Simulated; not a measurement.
# C₂H₃AlO with the probe HF: a probe moved round a molecule

How does the energy of C₂H₃AlO (SMILES C=[C]1[O][AlH]1) with the probe HF change over two coordinates at once? A grid of runs gives the map.

The runs use an electronic-structure code; RKS PBE-D4/def2-SVPD.

### 1 The starting structure

SMILES `C=[C]1[O][AlH]1`, 7 atoms, charge 0, spin multiplicity 1.

Atoms are counted from 1 here; the program's logs count them from 0.

Bond lengths: C1–C2 1.340 Å, C1–H5 1.102 Å, C1–H6 1.097 Å, C2–O3 1.419 Å, C2–Al4 1.874 Å, O3–Al4 1.788 Å, Al4–H7 1.578 Å. Angles: C2–C1–H5 121.1°, C2–C1–H6 119.9°, H5–C1–H6 119.0°, C1–C2–O3 129.0°, C1–C2–Al4 167.0°, O3–C2–Al4 64.0°, C2–O3–Al4 70.4°, C2–Al4–O3 45.5°, C2–Al4–H7 178.7°, O3–Al4–H7 135.8°.

As a file:

```xyz
7
charge 0, multiplicity 1
C    -0.56941    0.92642    0.97424
C    -0.03141    0.07091    0.09448
O     1.09824   -0.77381    0.24796
Al    0.40696   -0.98988   -1.38697
H    -0.13820    1.05444    1.97989
H    -1.45379    1.51283    0.69623
H     0.74881   -1.86901   -2.65152
```

This geometry comes from a loose relaxation at PBE in a small basis, which is not shown.

### 2 Geometry optimisation

input.yaml reads:

```yaml
crystal:
  periodic: [false, false, false]
  atoms:
    - { symbol: C, position_ang: [-0.569412, 0.926419, 0.974236] }
    - { symbol: C, position_ang: [-0.031413, 0.070907, 0.094475] }
    - { symbol: O, position_ang: [1.098242, -0.773811, 0.24796] }
    - { symbol: Al, position_ang: [0.406963, -0.989878, -1.386974] }
    - { symbol: H, position_ang: [-0.138199, 1.054442, 1.97989] }
    - { symbol: H, position_ang: [-1.453788, 1.512829, 0.69623] }
    - { symbol: H, position_ang: [0.748808, -1.869007, -2.651517] }
basis:
  gaussian: { orbitals: def2-SVPD }
hamiltonian:
  xc: pbe
  dispersion: d4
output:
  forces: true
relax:
  f_tol: 0.003
  max_steps: 120
```

Started as:

```sh
$ dft run input.yaml --threads 1 --pin off --max-ram 2560MiB --backend cpu --events-out ev --progress --plain --runs-dir out
```

Standard output, shortened:

```text
Warning: RAYON_NUM_THREADS=1 ignored (pool sized by the plan → 1); use --threads N
[...]
Functional definition: PBE
[...]
944 factors; their error is unknown
[...]
mean field -10751.71344740 eV, -395.1181814189 hartree, gradient 1.7e-5 eV, S^2 0.000000; 0 other end points of the search recorded, 0 dependent functions left out
[...]
reference -10751.71349363 eV, -395.1181831176 hartree; 18, 18 occupied and 93, 93 virtual orbitals, 944 factors
relax step   1: F+E_penalty+E_count = -10751.83248024 eV  Δ(F+E_penalty+E_count) = +0.000e0 eV  max|allowed force component| = 1.451e-2 eV/Å  Δτ_max = 0.0000 Å  (29 SCF iters, accepted)
[...]
relax step   5: F+E_penalty+E_count = -10751.83252971 eV  Δ(F+E_penalty+E_count) = -8.183e-6 eV  max|allowed force component| = 3.855e-3 eV/Å  Δτ_max = 0.0009 Å  (24 SCF iters, accepted)
[...]
relax step   6: F+E_penalty+E_count = -10751.83253013 eV  Δ(F+E_penalty+E_count) = -4.201e-7 eV  max|allowed force component| = 2.139e-3 eV/Å  Δτ_max = 0.0004 Å  (20 SCF iters, accepted)
944 factors; their error is unknown
[...]
mean field -10751.71351215 eV, -395.1181837985 hartree, gradient 3.7e-5 eV, S^2 0.000000; 1 other end points of the search recorded, 0 dependent functions left out
[...]
reference -10751.71355838 eV, -395.1181854974 hartree; 18, 18 occupied and 93, 93 virtual orbitals, 944 factors
Total energy: -10751.83257636 eV, -395.1225593275 hartree
Atom 0 at    -0.569582     0.926428     0.973598 Å, force    -0.000484     0.000698     0.001835 eV/Å
Atom 1 at    -0.032125     0.070961     0.093445 Å, force    -0.001583    -0.000407    -0.002139 eV/Å
Atom 2 at     1.098750    -0.773943     0.248851 Å, force     0.000630    -0.000101     0.000776 eV/Å
Atom 3 at     0.409995    -0.992061    -1.385484 Å, force     0.000172     0.001966     0.001446 eV/Å
Atom 4 at    -0.138517     1.054710     1.979532 Å, force     0.000571    -0.000749    -0.001089 eV/Å
Atom 5 at    -1.454396     1.513744     0.697371 Å, force     0.000896    -0.000796    -0.000722 eV/Å
Atom 6 at     0.747077    -1.867936    -2.653013 Å, force    -0.000203    -0.000610    -0.000108 eV/Å
Dipole moment:    -0.118596    -0.189618    -0.600244 e Å
```

It took 23 s on 1 thread of Arm Neoverse V1, shared host; peak memory 0.13 GiB.

Along the way:

```
step  energy from step 1 (eV)  largest force component (eV/Å)
   1                   0.0000                          0.0145
   2                   0.0000                          0.0115
   3                   0.0000                          0.0081
   4                   0.0000                          0.0072
   5                  -0.0001                          0.0039
   6                  -0.0001                          0.0021
```

Close pairs (by a distance rule), those that changed most:

```
  bond  before (Å)  after (Å)  change (Å)
 C2–O3       1.419      1.420      +0.001
O3–Al4       1.788      1.787      -0.001
Al4–H7       1.578      1.577      -0.000
 C1–H6       1.097      1.097      +0.000
 C1–H5       1.102      1.102      +0.000
C2–Al4       1.874      1.874      +0.000
 C1–C2       1.340      1.340      +0.000
```

### 3 Reference run: HF, relaxed

input.yaml reads:

```yaml
crystal:
  periodic: [false, false, false]
  atoms:
    - { symbol: H, position_ang: [0.0, 0.0, 0.038757] }
    - { symbol: F, position_ang: [0.0, 0.0, 0.971243] }
basis:
  gaussian: { orbitals: def2-SVPD }
hamiltonian:
  xc: pbe
  dispersion: d4
output:
  forces: true
relax:
  f_tol: 0.003
  max_steps: 120
```

Started as:

```sh
$ dft run input.yaml --threads 1 --pin off --max-ram 2560MiB --backend cpu --events-out ev --progress --plain --runs-dir out
```

Standard output, shortened:

```text
Warning: RAYON_NUM_THREADS=1 ignored (pool sized by the plan → 1); use --threads N
[...]
[... 1 set-up line as earlier in the session ...]
[...]
249 factors; their error is unknown
[...]
mean field -2728.74836113 eV, -100.2796526594 hartree, gradient 5.5e-5 eV, S^2 0.000000; 0 other end points of the search recorded, 0 dependent functions left out
[...]
reference -2728.74838799 eV, -100.2796536466 hartree; 5, 5 occupied and 26, 26 virtual orbitals, 249 factors
relax step   1: F+E_penalty+E_count = -2728.75026010 eV  Δ(F+E_penalty+E_count) = +0.000e0 eV  max|allowed force component| = 6.957e-4 eV/Å  Δτ_max = 0.0000 Å  (19 SCF iters, accepted)
Total energy: -2728.75028696 eV, -100.2797234325 hartree
Atom 0 at     0.000000     0.000000     0.038757 Å, force     0.000000    -0.000000     0.000696 eV/Å
Atom 1 at     0.000000     0.000000     0.971243 Å, force    -0.000000     0.000000    -0.000696 eV/Å
Dipole moment:     0.000000    -0.000000    -0.373225 e Å
```

Wall time 0.21 s (1 thread of Arm Neoverse V1, shared host); peak memory 0.068 GiB.

### 4 Plan of the scan

The probe is moved over a plane parallel to the molecule's main plane, 2.50 Å above it (x and y are the axes of that plane, centred on the molecule).

- x of the probe's H atom: 13 values from −4.08 to 4.08 Å
- y of the probe's H atom: 9 values from −2.72 to 2.72 Å

Nothing else is relaxed (molecule and probe rigid, the probe upright with H nearest the plane). Energies count from molecule and probe far apart, each relaxed in its own basis (no counterpoise correction). Points are written as (first, second).

The probe HF moves over a plane: parallel to the molecule's main plane, 2.50 Å above it. The molecule is turned into the frame of its main axes, as the inputs below show.

Of the runs on the grid, 3 are shown in the steps below; the others differ only in the two coordinates.

### 5 Point (3.40 Å, 0.68 Å)

input.yaml reads:

```yaml
crystal:
  periodic: [false, false, false]
  atoms:
    - { symbol: C, position_ang: [1.684023, -0.177553, -1.1e-05] }
    - { symbol: C, position_ang: [0.344121, -0.173544, 2.0e-05] }
    - { symbol: O, position_ang: [-0.543526, 0.935048, -3.0e-06] }
    - { symbol: Al, position_ang: [-1.484618, -0.583951, -7.0e-06] }
    - { symbol: H, position_ang: [2.256611, 0.763892, -0.000134] }
    - { symbol: H, position_ang: [2.229615, -1.129638, -0.000114] }
    - { symbol: H, position_ang: [-3.012813, -0.97386, 0.000845] }
    - { symbol: H, position_ang: [3.4, 0.68, 2.5] }
    - { symbol: F, position_ang: [3.4, 0.68, 3.432486] }
basis:
  gaussian: { orbitals: def2-SVPD }
hamiltonian:
  xc: pbe
  dispersion: d4
output:
  forces: true
```

Started as:

```sh
$ dft run input.yaml --threads 1 --pin off --max-ram 2560MiB --backend cpu --events-out ev --progress --plain --runs-dir out
```

Standard output, shortened:

```text
Warning: RAYON_NUM_THREADS=1 ignored (pool sized by the plan → 1); use --threads N
[...]
[... 1 set-up line as earlier in the session ...]
[...]
1193 factors; their error is unknown
[...]
mean field -13480.54153376 eV, -495.4007639265 hartree, gradient 2.7e-5 eV, S^2 0.000000; 0 other end points of the search recorded, 0 dependent functions left out
[...]
reference -13480.54159332 eV, -495.4007661152 hartree; 23, 23 occupied and 119, 119 virtual orbitals, 1193 factors
Total energy: -13480.67142091 eV, -495.4055371912 hartree
Atom 0 at     1.684023    -0.177553    -0.000011 Å, force     0.140076    -0.008364     0.093346 eV/Å
Atom 1 at     0.344121    -0.173544     0.000020 Å, force    -0.149658     0.089721     0.011475 eV/Å
Atom 2 at    -0.543526     0.935048    -0.000003 Å, force     0.115603    -0.081806     0.001956 eV/Å
Atom 3 at    -1.484618    -0.583951    -0.000007 Å, force    -0.052284    -0.001675     0.010883 eV/Å
Atom 4 at     2.256611     0.763892    -0.000134 Å, force     0.002378     0.047682    -0.058729 eV/Å
Atom 5 at     2.229615    -1.129638    -0.000114 Å, force    -0.003088    -0.008065    -0.018172 eV/Å
Atom 6 at    -3.012813    -0.973860     0.000845 Å, force     0.022670    -0.007111    -0.003778 eV/Å
Atom 7 at     3.400000     0.680000     2.500000 Å, force    -0.124769    -0.037968    -0.101661 eV/Å
Atom 8 at     3.400000     0.680000     3.432486 Å, force     0.049072     0.007585     0.064680 eV/Å
Dipole moment:    -0.581283    -0.465409    -0.413636 e Å
```

Wall time 5 s (1 thread of Arm Neoverse V1, shared host); peak memory 0.15 GiB.

On the map this point reads −714 cm⁻¹.

### 6 The run at (1.36 Å, 0.00 Å)

input.yaml, as its differences from that of step 5:

```diff
@@ -10,4 +10,4 @@
     - { symbol: H, position_ang: [-3.012813, -0.97386, 0.000845] }
-    - { symbol: H, position_ang: [3.4, 0.68, 2.5] }
-    - { symbol: F, position_ang: [3.4, 0.68, 3.432486] }
+    - { symbol: H, position_ang: [1.36, 0.0, 2.5] }
+    - { symbol: F, position_ang: [1.36, 0.0, 3.432486] }
 basis:
```

Started as:

```sh
$ dft run input.yaml --threads 1 --pin off --max-ram 2560MiB --backend cpu --events-out ev --progress --plain --runs-dir out
```

Standard output, shortened:

```text
Warning: RAYON_NUM_THREADS=1 ignored (pool sized by the plan → 1); use --threads N
[...]
[... 1 set-up line as earlier in the session ...]
[...]
1193 factors; their error is unknown
[...]
mean field -13480.73824633 eV, -495.4079929800 hartree, gradient 1.2e-5 eV, S^2 0.000000; 0 other end points of the search recorded, 0 dependent functions left out
[...]
reference -13480.73830206 eV, -495.4079950282 hartree; 23, 23 occupied and 119, 119 virtual orbitals, 1193 factors
Total energy: -13480.88303039 eV, -495.4133136963 hartree
Atom 0 at     1.684023    -0.177553    -0.000011 Å, force     0.269940     0.072505     0.272363 eV/Å
Atom 1 at     0.344121    -0.173544     0.000020 Å, force    -0.376816     0.116184     0.046528 eV/Å
Atom 2 at    -0.543526     0.935048    -0.000003 Å, force     0.196146    -0.134527    -0.017065 eV/Å
Atom 3 at    -1.484618    -0.583951    -0.000007 Å, force    -0.140651    -0.008713     0.035661 eV/Å
Atom 4 at     2.256611     0.763892    -0.000134 Å, force     0.016901     0.018026    -0.067004 eV/Å
Atom 5 at     2.229615    -1.129638    -0.000114 Å, force     0.000208    -0.008626    -0.022453 eV/Å
Atom 6 at    -3.012813    -0.973860     0.000845 Å, force     0.044104    -0.013205    -0.009988 eV/Å
Atom 7 at     1.360000     0.000000     2.500000 Å, force     0.032359    -0.036082    -0.634166 eV/Å
Atom 8 at     1.360000     0.000000     3.432486 Å, force    -0.042191    -0.005562     0.396124 eV/Å
Dipole moment:    -0.571850    -0.458546    -0.527458 e Å
```

Wall time 5.8 s (1 thread of Arm Neoverse V1, shared host); peak memory 0.16 GiB.

On the map this point reads −2421 cm⁻¹.

### 7 The run at (−0.68 Å, −1.36 Å)

input.yaml, as its differences from that of step 6:

```diff
@@ -10,4 +10,4 @@
     - { symbol: H, position_ang: [-3.012813, -0.97386, 0.000845] }
-    - { symbol: H, position_ang: [1.36, 0.0, 2.5] }
-    - { symbol: F, position_ang: [1.36, 0.0, 3.432486] }
+    - { symbol: H, position_ang: [-0.68, -1.36, 2.5] }
+    - { symbol: F, position_ang: [-0.68, -1.36, 3.432486] }
 basis:
```

Started as:

```sh
$ dft run input.yaml --threads 1 --pin off --max-ram 2560MiB --backend cpu --events-out ev --progress --plain --runs-dir out
```

Standard output, shortened:

```text
Warning: RAYON_NUM_THREADS=1 ignored (pool sized by the plan → 1); use --threads N
[...]
[... 1 set-up line as earlier in the session ...]
[...]
1193 factors; their error is unknown
[...]
mean field -13480.42676312 eV, -495.3965461832 hartree, gradient 2.3e-5 eV, S^2 0.000000; 0 other end points of the search recorded, 0 dependent functions left out
[...]
reference -13480.42681749 eV, -495.3965481811 hartree; 23, 23 occupied and 119, 119 virtual orbitals, 1193 factors
Total energy: -13480.57024594 eV, -495.4018190794 hartree
Atom 0 at     1.684023    -0.177553    -0.000011 Å, force     0.006057    -0.091026     0.014252 eV/Å
Atom 1 at     0.344121    -0.173544     0.000020 Å, force     0.048875     0.175844     0.244003 eV/Å
Atom 2 at    -0.543526     0.935048    -0.000003 Å, force     0.025589    -0.181394    -0.075114 eV/Å
Atom 3 at    -1.484618    -0.583951    -0.000007 Å, force    -0.296133     0.130852    -0.169393 eV/Å
Atom 4 at     2.256611     0.763892    -0.000134 Å, force    -0.022870    -0.006183    -0.034217 eV/Å
Atom 5 at     2.229615    -1.129638    -0.000114 Å, force     0.002270     0.004179     0.025456 eV/Å
Atom 6 at    -3.012813    -0.973860     0.000845 Å, force     0.015200    -0.009869    -0.010148 eV/Å
Atom 7 at    -0.680000    -1.360000     2.500000 Å, force     0.377220    -0.009305    -0.158966 eV/Å
Atom 8 at    -0.680000    -1.360000     3.432486 Å, force    -0.156208    -0.013098     0.164126 eV/Å
Dipole moment:    -0.397203    -0.364902    -0.471257 e Å
```

Run time: 5.2 s. Hardware: 1 thread of Arm Neoverse V1, shared host; peak memory 0.16 GiB.

That is 102 cm⁻¹ from the zero.

### 8 Energy over the grid

117 points were computed. Energies in cm⁻¹, from molecule and probe far apart, each relaxed in its own basis (no counterpoise correction):

| y of the probe's H atom (Å) ↓, x of the probe's H atom (Å) → | −4.08 | −3.40 | −2.72 | −2.04 | −1.36 | −0.68 | 0.00 | 0.68 | 1.36 | 2.04 | 2.72 | 3.40 | 4.08 |
| --- | --- | --- | --- | --- | --- | --- | --- | --- | --- | --- | --- | --- | --- |
| 2.72 | −32 | −110 | −271 | −541 | −866 | −1097 | −1109 | −938 | −715 | −516 | −353 | −224 | −133 |
| 2.04 | −3 | −67 | −242 | −606 | −1117 | −1519 | −1551 | −1309 | −1032 | −782 | −550 | −347 | −199 |
| 1.36 | 35 | 39 | −38 | −369 | −1023 | −1642 | −1798 | −1636 | −1443 | −1188 | −848 | −525 | −289 |
| 0.68 | 58 | 181 | 367 | 334 | −255 | −1111 | −1672 | −1932 | −1981 | −1714 | −1201 | −714 | −379 |
| 0.00 | 38 | 262 | 768 | 1236 | 901 | −253 | −1429 | −2189 | −2421 | −2095 | −1429 | −823 | −427 |
| −0.68 | −11 | 224 | 863 | 1608 | 1448 | 158 | −1260 | −2113 | −2322 | −1984 | −1349 | −778 | −402 |
| −1.36 | −28 | 156 | 674 | 1262 | 1123 | 102 | −997 | −1600 | −1700 | −1443 | −1005 | −597 | −314 |
| −2.04 | 8 | 129 | 442 | 748 | 624 | 17 | −630 | −969 | −1002 | −850 | −611 | −378 | −204 |
| −2.72 | 60 | 130 | 280 | 405 | 320 | 16 | −309 | −486 | −507 | −435 | −319 | −202 | −111 |

The charge on the probe (e) at each point:

| y of the probe's H atom (Å) ↓, x of the probe's H atom (Å) → | −4.08 | −3.40 | −2.72 | −2.04 | −1.36 | −0.68 | 0.00 | 0.68 | 1.36 | 2.04 | 2.72 | 3.40 | 4.08 |
| --- | --- | --- | --- | --- | --- | --- | --- | --- | --- | --- | --- | --- | --- |
| 2.72 | −0.001 | −0.001 | −0.002 | −0.007 | −0.012 | −0.015 | −0.012 | −0.007 | −0.006 | −0.007 | −0.007 | −0.005 | −0.003 |
| 2.04 | −0.001 | −0.001 | −0.005 | −0.015 | −0.026 | −0.030 | −0.020 | −0.012 | −0.013 | −0.018 | −0.017 | −0.011 | −0.005 |
| 1.36 | −0.002 | −0.002 | −0.009 | −0.020 | −0.030 | −0.030 | −0.019 | −0.016 | −0.028 | −0.039 | −0.034 | −0.019 | −0.008 |
| 0.68 | −0.004 | −0.007 | −0.016 | −0.022 | −0.016 | −0.009 | −0.015 | −0.031 | −0.052 | −0.063 | −0.050 | −0.024 | −0.009 |
| 0.00 | −0.010 | −0.019 | −0.032 | −0.033 | −0.018 | −0.015 | −0.029 | −0.051 | −0.072 | −0.076 | −0.055 | −0.024 | −0.008 |
| −0.68 | −0.014 | −0.032 | −0.048 | −0.051 | −0.045 | −0.045 | −0.049 | −0.059 | −0.073 | −0.074 | −0.053 | −0.023 | −0.008 |
| −1.36 | −0.013 | −0.028 | −0.042 | −0.049 | −0.052 | −0.052 | −0.047 | −0.045 | −0.051 | −0.055 | −0.043 | −0.021 | −0.008 |
| −2.04 | −0.007 | −0.014 | −0.020 | −0.026 | −0.031 | −0.033 | −0.029 | −0.024 | −0.026 | −0.030 | −0.026 | −0.015 | −0.007 |
| −2.72 | −0.003 | −0.005 | −0.006 | −0.008 | −0.012 | −0.016 | −0.015 | −0.012 | −0.012 | −0.013 | −0.012 | −0.008 | −0.004 |

On the same grid, dipole moment (D):

| y of the probe's H atom (Å) ↓, x of the probe's H atom (Å) → | −4.08 | −3.40 | −2.72 | −2.04 | −1.36 | −0.68 | 0.00 | 0.68 | 1.36 | 2.04 | 2.72 | 3.40 | 4.08 |
| --- | --- | --- | --- | --- | --- | --- | --- | --- | --- | --- | --- | --- | --- |
| 2.72 | 3.51 | 3.53 | 3.56 | 3.62 | 3.70 | 3.79 | 3.85 | 3.87 | 3.88 | 3.88 | 3.85 | 3.80 | 3.74 |
| 2.04 | 3.49 | 3.50 | 3.54 | 3.61 | 3.73 | 3.86 | 3.94 | 3.98 | 4.01 | 4.02 | 3.98 | 3.90 | 3.81 |
| 1.36 | 3.46 | 3.47 | 3.51 | 3.58 | 3.72 | 3.87 | 3.99 | 4.07 | 4.16 | 4.20 | 4.14 | 4.01 | 3.87 |
| 0.68 | 3.43 | 3.45 | 3.48 | 3.53 | 3.64 | 3.80 | 3.96 | 4.13 | 4.30 | 4.37 | 4.28 | 4.09 | 3.91 |
| 0.00 | 3.40 | 3.42 | 3.45 | 3.47 | 3.53 | 3.67 | 3.88 | 4.11 | 4.34 | 4.42 | 4.31 | 4.10 | 3.91 |
| −0.68 | 3.36 | 3.38 | 3.41 | 3.42 | 3.43 | 3.56 | 3.76 | 3.98 | 4.19 | 4.29 | 4.20 | 4.03 | 3.86 |
| −1.36 | 3.34 | 3.34 | 3.36 | 3.35 | 3.35 | 3.44 | 3.61 | 3.78 | 3.94 | 4.03 | 4.00 | 3.89 | 3.79 |
| −2.04 | 3.34 | 3.32 | 3.31 | 3.29 | 3.29 | 3.35 | 3.48 | 3.61 | 3.72 | 3.79 | 3.80 | 3.76 | 3.71 |
| −2.72 | 3.37 | 3.34 | 3.32 | 3.29 | 3.29 | 3.33 | 3.42 | 3.51 | 3.59 | 3.65 | 3.67 | 3.66 | 3.64 |

### 9 What came out

| quantity | value |
| --- | --- |
| lowest point | (1.36 Å, 0.00 Å), −2421 cm⁻¹ |
| highest computed point | (−2.04 Å, −0.68 Å), 4029 cm⁻¹ above the lowest |
| charge on the probe (e) | −0.076 at (2.04 Å, 0.00 Å) to −0.001 at (−4.08 Å, 2.04 Å); −0.072 at the lowest point |
| dipole moment (D) | 3.29 at (−1.36 Å, −2.04 Å) to 4.42 at (2.04 Å, 0.00 Å); 4.34 at the lowest point |
| time for the whole task | 12 min on 1 thread, shared host |

What this shows: The lowest computed point is at (1.36 Å, 0.00 Å), −2421 cm⁻¹ from molecule and probe far apart, each relaxed in its own basis (no counterpoise correction). The grid is coarse, so the lowest point of the scanned range may lie between grid points; coordinates that were held can hide deeper minima. The highest computed point, (−2.04 Å, −0.68 Å), lies 4029 cm⁻¹ above the lowest. Near the minimum the well is nearly round, with a curvature of about 0.17 eV/Å². No counterpoise correction was made, so wells between separate parts tend to come out somewhat too deep.
